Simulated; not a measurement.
# B3P3H10: the cost of one run

Computed with an electronic-structure code (DFT PBE, scalar-relativistic, plane waves, PAW, unless a step's input says otherwise).

2 further runs of the same task are left out: 2 set aside as unsound or not needed.

## 1. Starting point

It takes space group F-43m (No. 216, cubic). Conventional cell: a = 4.548 Å, b = 4.548 Å, c = 4.548 Å, α = 90.00°, β = 90.00°, γ = 90.00°. Around B (site symmetry -43m) lie 4 P at 1.97 Å. Around P (site symmetry -43m) lie 4 B at 1.97 Å.

Coordinates:

```cif
data_structure
_symmetry_space_group_name_H-M 'F-43m'
_symmetry_Int_Tables_number 216
_cell_length_a 4.5483
_cell_length_b 4.5483
_cell_length_c 4.5483
_cell_angle_alpha 90.000
_cell_angle_beta 90.000
_cell_angle_gamma 90.000
_cell_volume 94.09
loop_
_atom_site_label
_atom_site_type_symbol
_atom_site_symmetry_multiplicity
_atom_site_Wyckoff_symbol
_atom_site_fract_x
_atom_site_fract_y
_atom_site_fract_z
_atom_site_occupancy
B1 B 4 a 0.00000 0.00000 0.00000 1
P1 P 4 d 0.25000 0.25000 0.75000 1
```

This cell was relaxed beforehand with the same method: volume 11.76 Å³/atom, gap on the mesh 1.25 eV.

## 2. Next: the [001] wire, 6 host atoms a period with H caps

The wire is cut from the relaxed crystal, periodic along c with vacuum across. Atoms and period relax; energies count from the bulk, -456.2235 eV an atom. Each H cap counts from half an H2 molecule (-15.872 eV in a separate run).

The cell holds 3 B, 3 P, 10 H: a = 13.900 Å, b = 14.200 Å, c = 4.548 Å, α = 90.00°, β = 90.00°, γ = 90.00°.

## 3. Relaxing it

Pressure and volume refer to the whole cell with its vacuum; only the period along c may change.

input.yaml reads:

```yaml
crystal:
  lattice:
    - [13.9, 0.0, 0.0]
    - [0.0, 14.2, 0.0]
    - [0.0, 0.0, 4.5483038583]
  atoms:
    - { symbol: B, position: [0.5361253742, 0.5353621621, 0.0] }
    - { symbol: B, position: [0.5361253742, 0.3752106178, 0.5] }
    - { symbol: P, position: [0.6179294004, 0.4552863899, 0.25] }
    - { symbol: B, position: [0.3725173217, 0.5353621621, 0.5] }
    - { symbol: P, position: [0.454321348, 0.6154379342, 0.25] }
    - { symbol: P, position: [0.454321348, 0.4552863899, 0.75] }
    - { symbol: H, position: [0.585553203, 0.583745741, 0.8489443886] }
    - { symbol: H, position: [0.585553203, 0.3268270389, 0.6510556114] }
    - { symbol: H, position: [0.4866975454, 0.3268270389, 0.3489443886] }
    - { symbol: H, position: [0.6769105071, 0.5130214168, 0.4302512338] }
    - { symbol: H, position: [0.6769105071, 0.397551363, 0.0697487662] }
    - { symbol: H, position: [0.3230894929, 0.583745741, 0.6510556114] }
    - { symbol: H, position: [0.3230894929, 0.4869785832, 0.3489443886] }
    - { symbol: H, position: [0.5133024546, 0.6731729611, 0.4302512338] }
    - { symbol: H, position: [0.3953402413, 0.6731729611, 0.0697487662] }
    - { symbol: H, position: [0.3953402413, 0.397551363, 0.9302512338] }
basis:
  ecutwfc: 420
kpoints:
  mp_grid: { grid: [1, 1, 7] }
hamiltonian:
  xc: pbe
scf:
  occupations: { method: gaussian, width: 0.05 }
output:
  forces: true
  stress: true
  eigenvalues: true
  populations: true
  write_density: true
  write_potential: true
  elf: true
  volumetric_format: npy
relax:
  adjacent_minimum: "off"
  f_tol: 0.02
  max_steps: 45
  cell: { fix: [a, b, alpha, beta, gamma], stress_tol: 0.03 }
```

The run is started by

```
$ dft run input.yaml --threads 4 --pin off --max-ram 11264MiB --backend cpu --events-out ev --progress --plain --runs-dir out
```

**Question.** How long does this run take on 4 threads of Arm Neoverse V2, shared host, and how much memory does it need?

About 68 s, with a peak of 1.1 GiB.
